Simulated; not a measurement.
**C2H8GeN2: two geometries relaxed**

Aim: relax the geometries before and after the inversion of the pyramid at N3, and see whether they are two minima and how far apart in energy. SMILES of the start: C[C]1(N)[NH][GeH2]1.

Method: RKS BLYP/def2-SVP.

**1. Starting point**

Bond lengths: C1–C2 1.463 Å, C2–N3 1.447 Å, C2–N4 1.450 Å, C2–Ge5 1.917 Å, N4–Ge5 1.887 Å, C1–H6 1.134 Å, C1–H7 1.088 Å, C1–H8 1.169 Å, N3–H9 1.081 Å, N3–H10 1.073 Å, N4–H11 0.996 Å, Ge5–H12 1.569 Å, Ge5–H13 1.595 Å. Angles (14 of 24 angles, heavy atoms first): C1–C2–N3 114.9°, C1–C2–N4 116.8°, C1–C2–Ge5 118.8°, N3–C2–N4 113.5°, N3–C2–Ge5 117.6°, N4–C2–Ge5 66.5°, C2–N4–Ge5 68.7°, C2–Ge5–N4 44.8°, C2–C1–H6 112.7°, C2–C1–H7 112.8°, C2–C1–H8 110.3°, C2–N3–H9 110.7°, C2–N3–H10 108.9°, C2–N4–H11 110.2°.

Structure file:

```xyz
13

C    -1.5512    0.1563    0.1083
C    -0.1451   -0.2397    0.0210
N     0.2494   -1.2886    0.9364
N     0.4074   -0.3959   -1.3100
Ge    1.1638    1.0888   -0.4238
H    -1.8018    0.6675    1.0892
H    -2.2339   -0.6776   -0.0386
H    -1.7938    0.9687   -0.6961
H     1.3248   -1.3925    0.9563
H     0.0663   -0.9602    1.9417
H     1.0488   -1.1578   -1.3284
H     2.6757    0.7672   -0.1544
H     0.6099    2.4291   -1.0869
```

**2. End point A**

Input file input.yaml:

```yaml
crystal:
  periodic: [false, false, false]
  atoms:
    - { symbol: C, position_ang: [-1.5512, 0.1563, 0.1083] }
    - { symbol: C, position_ang: [-0.1451, -0.2397, 0.021] }
    - { symbol: "N", position_ang: [0.2494, -1.2886, 0.9364] }
    - { symbol: "N", position_ang: [0.4074, -0.3959, -1.31] }
    - { symbol: Ge, position_ang: [1.1638, 1.0888, -0.4238] }
    - { symbol: H, position_ang: [-1.8018, 0.6675, 1.0892] }
    - { symbol: H, position_ang: [-2.2339, -0.6776, -0.0386] }
    - { symbol: H, position_ang: [-1.7938, 0.9687, -0.6961] }
    - { symbol: H, position_ang: [1.3248, -1.3925, 0.9563] }
    - { symbol: H, position_ang: [0.0663, -0.9602, 1.9417] }
    - { symbol: H, position_ang: [1.0488, -1.1578, -1.3284] }
    - { symbol: H, position_ang: [2.6757, 0.7672, -0.1544] }
    - { symbol: H, position_ang: [0.6099, 2.4291, -1.0869] }
basis:
  gaussian: { orbitals: def2-SVP }
hamiltonian:
  xc: blyp
relax:
  f_tol: 0.015
  max_steps: 40
```

Launch:

```bash
$ dft run input.yaml --threads 2 --pin off --max-ram 3072MiB --backend cpu --events-out ev --progress --plain --runs-dir out
```

The log of the run, cut to the lines that bear on the results:

```text
Warning: RAYON_NUM_THREADS=2 ignored (pool sized by the plan → 2); use --threads N
[...]
Functional definition: BLYP
[...]
1475 factors; their error is unknown
[...]
mean field -61688.68887091 eV, -2267.0175019108 hartree, gradient 3.4e-5 eV, S^2 0.000000; 0 other end points of the search recorded, 0 dependent functions left out
[...]
reference -61688.68921770 eV, -2267.0175146552 hartree; 33, 33 occupied and 95, 95 virtual orbitals, 1475 factors
relax step   1: F+E_penalty+E_count = -61688.68887091 eV  Δ(F+E_penalty+E_count) = +0.000e0 eV  max|allowed force component| = 2.783e0 eV/Å  Δτ_max = 0.0000 Å  (31 SCF iters, accepted)
[...]
relax step   4: F+E_penalty+E_count = -61689.36625517 eV  Δ(F+E_penalty+E_count) = -7.192e-2 eV  max|allowed force component| = 8.803e-1 eV/Å  Δτ_max = 0.1999 Å  (33 SCF iters, accepted)
[...]
relax step   7: F+E_penalty+E_count = -61689.74916051 eV  Δ(F+E_penalty+E_count) = -1.381e-1 eV  max|allowed force component| = 1.316e0 eV/Å  Δτ_max = 0.1920 Å  (37 SCF iters, accepted)
[...]
relax step  10: F+E_penalty+E_count = -61690.15940520 eV  Δ(F+E_penalty+E_count) = -1.027e-1 eV  max|allowed force component| = 1.012e0 eV/Å  Δτ_max = 0.1930 Å  (31 SCF iters, accepted)
[...]
relax step  13: F+E_penalty+E_count = -61690.42579551 eV  Δ(F+E_penalty+E_count) = -8.696e-2 eV  max|allowed force component| = 4.723e-1 eV/Å  Δτ_max = 0.1961 Å  (37 SCF iters, accepted)
[...]
relax step  14: F+E_penalty+E_count = -61690.50636247 eV  Δ(F+E_penalty+E_count) = -8.057e-2 eV  max|allowed force component| = 2.185e-1 eV/Å  Δτ_max = 0.2000 Å  (30 SCF iters, accepted)
[...]
relax step  15: F+E_penalty+E_count = -61690.54956174 eV  Δ(F+E_penalty+E_count) = -4.320e-2 eV  max|allowed force component| = 1.500e-1 eV/Å  Δτ_max = 0.1998 Å  (30 SCF iters, accepted)
[...]
1475 factors; their error is unknown
[...]
mean field -61690.54750940 eV, -2267.0858056156 hartree, gradient 1.3e-5 eV, S^2 0.000000; 0 other end points of the search recorded, 0 dependent functions left out
[...]
reference -61690.54789426 eV, -2267.0858197589 hartree; 33, 33 occupied and 95, 95 virtual orbitals, 1475 factors
```

**3. The log goes on: end point A relaxed**

The log, continued:

```text
relax step  16: F+E_penalty+E_count = -61690.54750940 eV  Δ(F+E_penalty+E_count) = +2.052e-3 eV  max|allowed force component| = 2.023e-1 eV/Å  Δτ_max = 0.1351 Å  (30 SCF iters, rejected (line search))
these checks for a lower state are left out or cut short: starts, cluster_reference, orbital_swaps, neighbouring_geometries, increment
1475 factors; their error is unknown
mean field -61690.55506681 eV, -2267.0860833453 hartree, gradient 9.7e-6 eV, S^2 0.000000; 0 other end points of the search recorded, 0 dependent functions left out
the calculation of the forces begins
reference -61690.55545220 eV, -2267.0860975080 hartree; 33, 33 occupied and 95, 95 virtual orbitals, 1475 factors
relax step  17: F+E_penalty+E_count = -61690.55506681 eV  Δ(F+E_penalty+E_count) = -5.505e-3 eV  max|allowed force component| = 1.309e-1 eV/Å  Δτ_max = 0.0643 Å  (32 SCF iters, accepted)
these checks for a lower state are left out or cut short: starts, cluster_reference, orbital_swaps, neighbouring_geometries, increment
1475 factors; their error is unknown
mean field -61690.55774411 eV, -2267.0861817342 hartree, gradient 1.1e-5 eV, S^2 0.000000; 0 other end points of the search recorded, 0 dependent functions left out
the calculation of the forces begins
reference -61690.55812814 eV, -2267.0861958469 hartree; 33, 33 occupied and 95, 95 virtual orbitals, 1475 factors
relax step  18: F+E_penalty+E_count = -61690.55774411 eV  Δ(F+E_penalty+E_count) = -2.677e-3 eV  max|allowed force component| = 1.379e-1 eV/Å  Δτ_max = 0.0918 Å  (31 SCF iters, accepted)
these checks for a lower state are left out or cut short: starts, cluster_reference, orbital_swaps, neighbouring_geometries, increment
1475 factors; their error is unknown
mean field -61690.55893804 eV, -2267.0862256104 hartree, gradient 9.8e-6 eV, S^2 0.000000; 0 other end points of the search recorded, 0 dependent functions left out
the calculation of the forces begins
reference -61690.55932275 eV, -2267.0862397481 hartree; 33, 33 occupied and 95, 95 virtual orbitals, 1475 factors
relax step  19: F+E_penalty+E_count = -61690.55893804 eV  Δ(F+E_penalty+E_count) = -1.194e-3 eV  max|allowed force component| = 2.395e-1 eV/Å  Δτ_max = 0.0548 Å  (32 SCF iters, accepted)
these checks for a lower state are left out or cut short: starts, cluster_reference, orbital_swaps, neighbouring_geometries, increment
1475 factors; their error is unknown
mean field -61690.56120273 eV, -2267.0863088361 hartree, gradient 9.9e-6 eV, S^2 0.000000; 0 other end points of the search recorded, 0 dependent functions left out
the calculation of the forces begins
reference -61690.56158712 eV, -2267.0863229620 hartree; 33, 33 occupied and 95, 95 virtual orbitals, 1475 factors
relax step  20: F+E_penalty+E_count = -61690.56120273 eV  Δ(F+E_penalty+E_count) = -2.265e-3 eV  max|allowed force component| = 4.215e-2 eV/Å  Δτ_max = 0.0284 Å  (32 SCF iters, accepted)
these checks for a lower state are left out or cut short: starts, cluster_reference, orbital_swaps, neighbouring_geometries, increment
1475 factors; their error is unknown
mean field evaluation 160: about -61690.5715 eV, gradient 5.1e0 eV
mean field -61690.56244410 eV, -2267.0863544555 hartree, gradient 9.7e-6 eV, S^2 0.000000; 0 other end points of the search recorded, 0 dependent functions left out
the calculation of the forces begins
reference -61690.56282813 eV, -2267.0863685683 hartree; 33, 33 occupied and 95, 95 virtual orbitals, 1475 factors
relax step  21: F+E_penalty+E_count = -61690.56244410 eV  Δ(F+E_penalty+E_count) = -1.241e-3 eV  max|allowed force component| = 9.414e-2 eV/Å  Δτ_max = 0.0680 Å  (30 SCF iters, accepted)
these checks for a lower state are left out or cut short: starts, cluster_reference, orbital_swaps, neighbouring_geometries, increment
1475 factors; their error is unknown
mean field -61690.55169562 eV, -2267.0859594562 hartree, gradient 9.7e-6 eV, S^2 0.000000; 0 other end points of the search recorded, 0 dependent functions left out
the calculation of the forces begins
reference -61690.55208035 eV, -2267.0859735948 hartree; 33, 33 occupied and 95, 95 virtual orbitals, 1475 factors
relax step  22: F+E_penalty+E_count = -61690.55169562 eV  Δ(F+E_penalty+E_count) = +1.075e-2 eV  max|allowed force component| = 4.710e-1 eV/Å  Δτ_max = 0.0645 Å  (31 SCF iters, rejected (line search))
these checks for a lower state are left out or cut short: starts, cluster_reference, orbital_swaps, neighbouring_geometries, increment
1475 factors; their error is unknown
mean field -61690.56383875 eV, -2267.0864057081 hartree, gradient 9.7e-6 eV, S^2 0.000000; 0 other end points of the search recorded, 0 dependent functions left out
the calculation of the forces begins
reference -61690.56422289 eV, -2267.0864198248 hartree; 33, 33 occupied and 95, 95 virtual orbitals, 1475 factors
relax step  23: F+E_penalty+E_count = -61690.56383875 eV  Δ(F+E_penalty+E_count) = -1.395e-3 eV  max|allowed force component| = 1.446e-2 eV/Å  Δτ_max = 0.0322 Å  (32 SCF iters, accepted)
these checks for a lower state are left out or cut short: starts, cluster_reference, orbital_swaps, neighbouring_geometries, increment
1475 factors; their error is unknown
mean field -61690.55390948 eV, -2267.0860408141 hartree, gradient 1.3e-5 eV, S^2 0.000000; 0 other end points of the search recorded, 0 dependent functions left out
the calculation of the forces begins
reference -61690.55429567 eV, -2267.0860550063 hartree; 33, 33 occupied and 95, 95 virtual orbitals, 1475 factors
relax step  24: F+E_penalty+E_count = -61690.55390948 eV  Δ(F+E_penalty+E_count) = +9.929e-3 eV  max|allowed force component| = 5.361e-1 eV/Å  Δτ_max = 0.0987 Å  (30 SCF iters, rejected (line search))
these checks for a lower state are left out or cut short: starts, cluster_reference, orbital_swaps, neighbouring_geometries, increment
1475 factors; their error is unknown
mean field evaluation 192: about -61690.5629 eV, gradient 2.1e-3 eV
mean field -61690.56285354 eV, -2267.0863695023 hartree, gradient 9.6e-6 eV, S^2 0.000000; 0 other end points of the search recorded, 0 dependent functions left out
the calculation of the forces begins
reference -61690.56323837 eV, -2267.0863836443 hartree; 33, 33 occupied and 95, 95 virtual orbitals, 1475 factors
relax step  25: F+E_penalty+E_count = -61690.56285354 eV  Δ(F+E_penalty+E_count) = +9.852e-4 eV  max|allowed force component| = 1.500e-1 eV/Å  Δτ_max = 0.0470 Å  (31 SCF iters, rejected (line search))
these checks for a lower state are left out or cut short: starts, cluster_reference, orbital_swaps, neighbouring_geometries, increment
1475 factors; their error is unknown
mean field -61690.56400137 eV, -2267.0864116843 hartree, gradient 9.8e-6 eV, S^2 0.000000; 0 other end points of the search recorded, 0 dependent functions left out
the calculation of the forces begins
reference -61690.56438555 eV, -2267.0864258025 hartree; 33, 33 occupied and 95, 95 virtual orbitals, 1475 factors
relax step  26: F+E_penalty+E_count = -61690.56400137 eV  Δ(F+E_penalty+E_count) = -1.626e-4 eV  max|allowed force component| = 2.175e-2 eV/Å  Δτ_max = 0.0229 Å  (33 SCF iters, accepted)
these checks for a lower state are left out or cut short: starts, cluster_reference, orbital_swaps, neighbouring_geometries, increment
1475 factors; their error is unknown
mean field -61690.56401749 eV, -2267.0864122764 hartree, gradient 9.8e-6 eV, S^2 0.000000; 0 other end points of the search recorded, 0 dependent functions left out
the calculation of the forces begins
reference -61690.56440185 eV, -2267.0864264016 hartree; 33, 33 occupied and 95, 95 virtual orbitals, 1475 factors
relax step  27: F+E_penalty+E_count = -61690.56401749 eV  Δ(F+E_penalty+E_count) = -1.611e-5 eV  max|allowed force component| = 2.415e-2 eV/Å  Δτ_max = 0.0175 Å  (33 SCF iters, accepted)
these checks for a lower state are left out or cut short: starts, cluster_reference, orbital_swaps, neighbouring_geometries, increment
1475 factors; their error is unknown
mean field -61690.56412404 eV, -2267.0864161923 hartree, gradient 9.8e-6 eV, S^2 0.000000; 0 other end points of the search recorded, 0 dependent functions left out
the calculation of the forces begins
reference -61690.56450833 eV, -2267.0864303147 hartree; 33, 33 occupied and 95, 95 virtual orbitals, 1475 factors
relax step  28: F+E_penalty+E_count = -61690.56412404 eV  Δ(F+E_penalty+E_count) = -1.066e-4 eV  max|allowed force component| = 1.417e-2 eV/Å  Δτ_max = 0.0053 Å  (33 SCF iters, accepted)
1475 factors; their error is unknown
mean field evaluation 224: about -61690.6567 eV, gradient 2.4e-1 eV
mean field -61690.56412404 eV, -2267.0864161923 hartree, gradient 1.8e-5 eV, S^2 0.000000; 1 other end points of the search recorded, 0 dependent functions left out
the calculation of the forces begins
reference -61690.56450833 eV, -2267.0864303147 hartree; 33, 33 occupied and 95, 95 virtual orbitals, 1475 factors
Total energy: -61690.56450833 eV, -2267.0864303147 hartree
Atom 0 at    -1.517957     0.183160     0.435119 Å, force    -0.010924     0.001510    -0.000802 eV/Å
Atom 1 at    -0.159790    -0.473355     0.304157 Å, force     0.009236     0.000103    -0.002197 eV/Å
Atom 2 at    -0.041707    -1.722244     0.853443 Å, force     0.000650     0.000553    -0.004153 eV/Å
Atom 3 at     0.820826     0.135628    -0.306026 Å, force    -0.013398    -0.009278     0.000491 eV/Å
Atom 4 at     0.917435     2.079813    -1.223872 Å, force     0.014175    -0.002954    -0.004496 eV/Å
Atom 5 at    -1.847566     0.184813     1.494563 Å, force     0.002751    -0.000982    -0.012023 eV/Å
Atom 6 at    -2.271440    -0.377808    -0.156717 Å, force     0.010829     0.011765     0.008321 eV/Å
Atom 7 at    -1.467253     1.222494     0.059866 Å, force    -0.002183    -0.010521     0.004468 eV/Å
Atom 8 at     0.829641    -2.249641     0.792526 Å, force    -0.002179    -0.000413     0.003282 eV/Å
Atom 9 at    -0.835333    -2.169148     1.308939 Å, force     0.000982     0.002509     0.000020 eV/Å
Atom 10 at     1.700270    -0.396060    -0.352093 Å, force     0.004291     0.004839     0.000045 eV/Å
Atom 11 at     2.424679     2.198041    -0.627121 Å, force    -0.009849    -0.000457    -0.005007 eV/Å
Atom 12 at     1.468496     1.349607    -2.568085 Å, force    -0.004380     0.003325     0.012052 eV/Å
Dipole moment:    -0.487273    -1.404110     0.805395 e Å
```

Wall time 2.4 min (2 threads of Arm Neoverse N1, shared host); peak memory 0.19 GiB.

Step by step:

```
step  energy from step 1 (eV)  largest force component (eV/Å)
   1                   0.0000                          2.7835
   2                  -0.4509                          1.2690
   3                  -0.6055                          0.6751
   4                  -0.6774                          0.8803
   5                  -0.7938                          0.9226
   6                  -0.9222                          0.9378
   7                  -1.0603                          1.3157
   8                  -1.2434                          0.8427
   9                  -1.3679                          0.8964
  10                  -1.4705                          1.0117
  11                  -1.5636                          0.7930
  12                  -1.6500                          0.5864
  13                  -1.7369                          0.4723
  14                  -1.8175                          0.2185
  15                  -1.8607                          0.1500
 16x                  -1.8586                          0.2023
  17                  -1.8662                          0.1309
  18                  -1.8689                          0.1379
  19                  -1.8701                          0.2395
  20                  -1.8723                          0.0421
  21                  -1.8736                          0.0941
 22x                  -1.8628                          0.4710
  23                  -1.8750                          0.0145
 24x                  -1.8650                          0.5361
 25x                  -1.8740                          0.1500
  26                  -1.8751                          0.0217
  27                  -1.8751                          0.0242
  28                  -1.8753                          0.0142
```

Step 1 is the start. 4 steps were tried and not accepted (marked x).

After: Bond lengths: C1–C2 1.514 Å, C2–N3 1.369 Å, C2–N4 1.306 Å, N4–Ge5 2.152 Å, C1–H6 1.110 Å, C1–H7 1.110 Å, C1–H8 1.106 Å, N3–H9 1.020 Å, N3–H10 1.018 Å, N4–H11 1.029 Å, Ge5–H12 1.625 Å, Ge5–H13 1.626 Å. Angles (14 of 18 angles, heavy atoms first): C1–C2–N3 116.0°, C1–C2–N4 120.8°, N3–C2–N4 123.2°, C2–N4–Ge5 130.9°, C2–C1–H6 110.5°, C2–C1–H7 110.1°, C2–C1–H8 109.7°, C2–N3–H9 121.4°, C2–N3–H10 120.8°, C2–N4–H11 115.0°, Ge5–N4–H11 114.2°, N4–Ge5–H12 87.2°, N4–Ge5–H13 87.8°, H6–C1–H7 107.9°.

Pairs that crossed the distance rule for bonds on the way: moved apart C2–Ge5.

(Continued in part 2 of 2.)
